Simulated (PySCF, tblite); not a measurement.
# C₂BrF₂N: NMR shieldings, spin-spin couplings, relativistic core levels

What do calculations give for the NMR shieldings, spin-spin couplings, relativistic core levels of C₂BrF₂N (`N#CC(F)(F)Br`)?

Programs: tblite 0.8.0 and PySCF 2.14.0, with routines of our own; each step states its level. All values are computed. Atoms count from 0.

## 1. The starting structure

6 atoms, charge 0, multiplicity 1; geometry from: force field or distance geometry start.

## 2. Geometry optimisation with GFN2-xTB

What the job is given:

```
{"job": {"kind": "relax", "xc": "GFN2-xTB", "basis": "xTB"}, "charge": 0, "multiplicity": 1}
N      2.215000     0.283600     0.022900
C      1.053600     0.096800     0.001400
C     -0.381900    -0.146800    -0.001600
F     -0.727900    -0.888100    -1.096900
F     -0.757400    -0.866800     1.097100
Br    -1.398300     1.523200    -0.044400
```

Run with:

```sh
$ OMP_NUM_THREADS=1 python heavy_run.py task.json out
```

The driver reads the jobs from task.json and runs them one after another.

Standard output:

```text
step      E/eV     max force
  0    -562.55996    4.341
  1    -562.05126   16.208
  2    -562.66368    1.336
  3    -562.67255    0.460
  4    -562.67476    0.154
  5    -562.67521    0.114
  6    -562.67648    0.118
  7    -562.67746    0.178
  8    -562.67886    0.221
  9    -562.67985    0.151
 10    -562.68075    0.091
 11    -562.68137    0.090
 12    -562.68170    0.065
 13    -562.68183    0.040
 14    -562.68189    0.041
 15    -562.68194    0.043
 16    -562.68197    0.025
 17    -562.68198    0.006
```

Step by step: (the energy doesn't fall at every step)

| step | energy from step 0 (eV) | largest force (eV/Å) |
| --- | --- | --- |
| 0 | 0.0000 | 4.3413 |
| 1 | 0.5087 | 16.2082 |
| 2 | -0.1037 | 1.3356 |
| 3 | -0.1126 | 0.4597 |
| 4 | -0.1148 | 0.1538 |
| 5 | -0.1152 | 0.1136 |
| 6 | -0.1165 | 0.1184 |
| 7 | -0.1175 | 0.1780 |
| 8 | -0.1189 | 0.2215 |
| 9 | -0.1199 | 0.1515 |
| 10 | -0.1208 | 0.0908 |
| 11 | -0.1214 | 0.0897 |
| 12 | -0.1217 | 0.0650 |
| 13 | -0.1219 | 0.0398 |
| 14 | -0.1219 | 0.0413 |
| 15 | -0.1220 | 0.0435 |
| 16 | -0.1220 | 0.0251 |
| 17 | -0.1220 | 0.0063 |

Close pairs (by a distance rule), those that changed most:

| bond | before (Å) | after (Å) | change (Å) |
| --- | --- | --- | --- |
| N0–C1 | 1.177 | 1.140 | -0.037 |
| C2–F3 | 1.367 | 1.335 | -0.032 |
| C2–F4 | 1.366 | 1.335 | -0.031 |
| C2–Br5 | 1.955 | 1.984 | +0.029 |
| C1–C2 | 1.456 | 1.459 | +0.003 |

The end geometry stands in the next job.

## 3. Vibrational analysis with GFN2-xTB

What the job is given:

```
{"job": {"kind": "ir", "xc": "GFN2-xTB", "basis": "xTB"}, "charge": 0, "multiplicity": 1}
N      2.166591     0.342004     0.019077
C      1.056729     0.083576     0.008758
C     -0.375419    -0.195823    -0.005925
F     -0.743465    -0.900046    -1.079187
F     -0.771104    -0.870990     1.076103
Br    -1.330209     1.543270    -0.040400
```

Standard output:

```text
mode    cm-1     km/mol
  1     120.7      4.62
  2     175.5      8.74
  3     268.8      4.82
  4     269.6     24.43
  5     397.3     11.20
  6     452.7     15.70
  7     567.6      0.61
  8     623.4      7.27
  9     845.0     82.17
 10    1064.4    228.05
 11    1141.0    158.10
 12    2407.8     43.90
```

The strongest bands and the atoms that carry them (share of the mass-weighted mode):

```
cm⁻¹  km/mol                               atoms
 176     8.7           N0 35 %, F3 27 %, F4 27 %
 270    24.4          Br5 38 %, F4 35 %, F3 22 %
 397    11.2           C1 50 %, N0 20 %, C2 13 %
 453    15.7           F4 29 %, F3 29 %, C1 26 %
 845    82.2  C2 54 %, F3 14 %, F4 14 %, N0 11 %
1064   228.1           C2 70 %, F3 15 %, F4 15 %
1141   158.1                             C2 75 %
2408    43.9                    C1 59 %, N0 41 %
```

## 4. Relaxing the molecule at PBE0-D3(BJ)/def2-SVP

What the job is given:

```
{"job": {"xc": "PBE0", "basis": "def2-SVP", "d3": "d3bj", "grid": 1, "maxiter": 30, "shake": 0.01, "kind": "geom"}, "charge": 0, "multiplicity": 1}
N      2.187000     0.316450     0.023260
C      1.051050     0.079050     0.006600
C     -0.395620    -0.198140    -0.014580
F     -0.710240    -0.897790    -1.082710
F     -0.773920    -0.877670     1.065550
Br    -1.334120     1.548090    -0.042790
```

Standard output:

```text
step   0  E = -2903.56008997  max force = 0.012956
step   1  E = -2903.53313245  max force = 0.196457
step   2  E = -2903.55453340  max force = 0.037372
step   3  E = -2903.55868681  max force = 0.015685
step   4  E = -2903.56052987  max force = 0.005260
step   5  E = -2903.56077158  max force = 0.004175
step   6  E = -2903.56088025  max force = 0.001462
step   7  E = -2903.56088703  max force = 0.000447
optimisation converged
```

Run time: 32 s. Hardware: 1 thread of Arm Neoverse V1, shared host; peak memory 0.42 GiB.

Along the way: (the energy doesn't fall at every step)

```
step  energy from step 0 (eV)  largest force component (eV/Å)
   0                   0.0000                          0.6662
   1                   0.7336                         10.1022
   2                   0.1512                          1.9217
   3                   0.0382                          0.8066
   4                  -0.0120                          0.2705
   5                  -0.0185                          0.2147
   6                  -0.0215                          0.0752
   7                  -0.0217                          0.0230
```

Distances of close pairs at the start and the end, largest changes first:

```
  bond  before (Å)  after (Å)  change (Å)
C2–Br5       1.983      1.940      -0.043
 C2–F3       1.315      1.327      +0.012
 N0–C1       1.161      1.155      -0.006
 C2–F4       1.331      1.327      -0.004
 C1–C2       1.473      1.474      +0.001
```

The next job starts from the end point, and lists it.

```
                         at the end point                value
  point group (found at 0.08 Å tolerance)                   Cs
rotational constants (GHz, main isotopes)  3.472, 1.742, 1.455
                        dipole moment (D)                 1.70
```

## 5. NMR shieldings: PBE0/pcJ-1 Br:dyall-v2z, spin–orbit

What the job is given:

```
{"job": {"kind": "hnmr", "xc": "PBE0", "basis": {"default": "pcJ-1", "Br": "dyall-v2z"}, "rel": "so"}, "charge": 0, "multiplicity": 1}
N     -1.670303     1.145597     0.846640
C     -0.778161     0.579240     0.380750
C      0.359341    -0.134382    -0.227014
F      0.273161    -0.085251    -1.550608
F      1.503079     0.425497     0.147383
Br     0.328836    -1.985607     0.352422
```

With the program's defaults for keys left out, this is: PBE0/pcJ-1 Br:dyall-v2z GIAO NMR shielding, X2C with spin-orbit coupling, screened-nuclear two-electron part, Gaussian nuclei, gas phase.

Standard output:

```text
spin-free SCF
coarse grid: 33416 points
cycle   1  E = -2936.3436519461  dE =  9.309e-01  |g| = 9.448e-01  |ddm| = 2.508e+00
cycle   2  E = -2935.8205066460  dE =  5.231e-01  |g| = 1.908e+00  |ddm| = 1.669e+00
cycle   3  E = -2936.4969650922  dE = -6.765e-01  |g| = 2.857e-01  |ddm| = 1.209e+00
cycle   4  E = -2936.5093621565  dE = -1.240e-02  |g| = 1.315e-01  |ddm| = 2.194e-01
cycle   5  E = -2936.5128382008  dE = -3.476e-03  |g| = 1.702e-02  |ddm| = 8.240e-02
cycle   6  E = -2936.5128629237  dE = -2.472e-05  |g| = 2.756e-03  |ddm| = 1.028e-02
cycle   7  E = -2936.5128635135  dE = -5.899e-07  |g| = 8.403e-04  |ddm| = 1.989e-03
final grid: 69696 points
cycle   8  E = -2936.5130158355  dE = -1.633e-08  |g| = 1.176e-03  |ddm| = 1.171e-03
cycle   9  E = -2936.5130155652  dE =  2.703e-07  |g| = 1.633e-03  |ddm| = 1.674e-03
cycle  10  E = -2936.5130159367  dE = -3.715e-07  |g| = 4.673e-04  |ddm| = 1.211e-03
cycle  11  E = -2936.5130159750  dE = -3.828e-08  |g| = 2.019e-04  |ddm| = 3.582e-04
cycle  12  E = -2936.5130159822  dE = -7.248e-09  |g| = 2.054e-05  |ddm| = 1.123e-04
converged SCF energy = -2936.5130159822
two-component SCF
cycle   1  E = -2936.4462003639  dE = -2.936e+03  |FDS-SDF| = 2.194e+01
cycle   2  E = -2936.5909473789  dE = -1.447e-01  |FDS-SDF| = 9.665e-02
cycle   3  E = -2936.5910973526  dE = -1.500e-04  |FDS-SDF| = 4.419e-03
cycle   4  E = -2936.5911123188  dE = -1.497e-05  |FDS-SDF| = 2.075e-03
cycle   5  E = -2936.5911146998  dE = -2.381e-06  |FDS-SDF| = 1.213e-03
cycle   6  E = -2936.5911156757  dE = -9.759e-07  |FDS-SDF| = 2.386e-04
cycle   7  E = -2936.5911156980  dE = -2.235e-08  |FDS-SDF| = 2.392e-04
cycle   8  E = -2936.5911157100  dE = -1.196e-08  |FDS-SDF| = 4.659e-05
converged, E = -2936.5911157100

Field gradients (au) and densities at the nuclei (bohr^-3)
atom        Vxx        Vyy        Vzz        centre      nuclear mean
  0 N      0.4578     0.5307    -0.9885        205.487        205.482
  1 C      0.1234     0.1400    -0.2635        126.188        126.186
  2 C      0.0293     0.1923    -0.2216        125.763        125.761
  3 F     -1.4545    -1.5547     3.0092        449.702        449.683
  4 F     -1.4544    -1.5551     3.0095        449.702        449.683
  5 Br    -4.4041    -4.4181     8.8222      40818.096      40758.343
without picture change
  5 Br                           9.1195                     66241.858

Core orbital energies (eV)
atom   shell        mean    spread
  5 Br 1s       -13365.905   0.000
  5 Br 2s        -1755.236   0.000
  5 Br 3s         -248.250   0.000
  5 Br 4s          -23.539   0.000
  5 Br 2p1/2     -1578.856   0.000
  5 Br 2p3/2     -1531.505   0.077
  5 Br 3p1/2      -186.546   0.000
  5 Br 3p3/2      -179.602   0.259
  5 Br 3d3/2       -72.622   0.287
  5 Br 3d5/2       -71.526   0.389

Shielding tensors (ppm)
atom      isotropic    diamagn.    paramagn.     s11        s22        s33       span
  0 N       -50.81      335.62     -386.43    -213.46    -186.26     247.29     460.75
  1 C        69.41      259.78     -190.37     -50.04     -43.03     301.28     351.32
  2 C        85.99      233.50     -147.52      60.85      80.73     116.38      55.53
  3 F       237.34      467.87     -230.53     156.20     267.99     287.84     131.65
  4 F       237.73      467.90     -230.17     156.34     268.72     288.14     131.80
  5 Br     1897.24     2985.43    -1088.18    1138.71    1394.04    3158.98    2020.26
```

It took 1.7 min on 1 thread of Arm Neoverse V1, shared host; peak memory 1.2 GiB.

Key values:

```
                       quantity       value
energy from spin-orbit coupling  -0.0781 Eh
```

## 6. Spin-spin couplings: PBE0/pcJ-1 Br:dyall-v2z, spin–orbit

What the job is given:

```
{"job": {"kind": "hj", "xc": "PBE0", "basis": {"default": "pcJ-1", "Br": "dyall-v2z"}, "rel": "so", "atoms": [5]}, "charge": 0, "multiplicity": 1}
N     -1.670303     1.145597     0.846640
C     -0.778161     0.579240     0.380750
C      0.359341    -0.134382    -0.227014
F      0.273161    -0.085251    -1.550608
F      1.503079     0.425497     0.147383
Br     0.328836    -1.985607     0.352422
```

Level: PBE0/pcJ-1 Br:dyall-v2z indirect spin-spin coupling, X2C with spin-orbit coupling, screened-nuclear two-electron part, Gaussian nuclei, gas phase.

Standard output:

```text
spin-free SCF
coarse grid: 33416 points
cycle   1  E = -2936.3436519461  dE =  9.309e-01  |g| = 9.448e-01  |ddm| = 2.508e+00
cycle   2  E = -2935.8205066460  dE =  5.231e-01  |g| = 1.908e+00  |ddm| = 1.669e+00
cycle   3  E = -2936.4969650922  dE = -6.765e-01  |g| = 2.857e-01  |ddm| = 1.209e+00
cycle   4  E = -2936.5093621565  dE = -1.240e-02  |g| = 1.315e-01  |ddm| = 2.194e-01
cycle   5  E = -2936.5128382008  dE = -3.476e-03  |g| = 1.702e-02  |ddm| = 8.240e-02
cycle   6  E = -2936.5128629237  dE = -2.472e-05  |g| = 2.756e-03  |ddm| = 1.028e-02
cycle   7  E = -2936.5128635135  dE = -5.899e-07  |g| = 8.403e-04  |ddm| = 1.989e-03
final grid: 69696 points
cycle   8  E = -2936.5130158355  dE = -1.633e-08  |g| = 1.176e-03  |ddm| = 1.171e-03
cycle   9  E = -2936.5130155652  dE =  2.703e-07  |g| = 1.633e-03  |ddm| = 1.674e-03
cycle  10  E = -2936.5130159367  dE = -3.715e-07  |g| = 4.673e-04  |ddm| = 1.211e-03
cycle  11  E = -2936.5130159750  dE = -3.828e-08  |g| = 2.019e-04  |ddm| = 3.582e-04
cycle  12  E = -2936.5130159822  dE = -7.248e-09  |g| = 2.054e-05  |ddm| = 1.123e-04
converged SCF energy = -2936.5130159822
two-component SCF
cycle   1  E = -2936.4462003639  dE = -2.936e+03  |FDS-SDF| = 2.194e+01
cycle   2  E = -2936.5909473789  dE = -1.447e-01  |FDS-SDF| = 9.665e-02
cycle   3  E = -2936.5910973526  dE = -1.500e-04  |FDS-SDF| = 4.419e-03
cycle   4  E = -2936.5911123188  dE = -1.497e-05  |FDS-SDF| = 2.075e-03
cycle   5  E = -2936.5911146998  dE = -2.381e-06  |FDS-SDF| = 1.213e-03
cycle   6  E = -2936.5911156757  dE = -9.759e-07  |FDS-SDF| = 2.386e-04
cycle   7  E = -2936.5911156980  dE = -2.235e-08  |FDS-SDF| = 2.392e-04
cycle   8  E = -2936.5911157100  dE = -1.196e-08  |FDS-SDF| = 4.659e-05
converged, E = -2936.5911157100

Indirect spin-spin couplings
  i        j     bonds      J/Hz   K/1e19 T2/J   anisotropy/Hz
  5  79Br   0  15N    3        2.15       -7.03        17.0
  5  79Br   1  13C    2       21.68       28.55        40.1
  5  79Br   2  13C    1     -197.08     -259.48       228.9
  5  79Br   3  19F    2       28.31        9.96      -409.8
  5  79Br   4  19F    2       28.69       10.09      -409.8
```

It took 83 s on 1 thread of Arm Neoverse V1, shared host; peak memory 0.84 GiB.

Key values:

```
                       quantity       value
energy from spin-orbit coupling  -0.0781 Eh
```

[end of part 1 of 3]
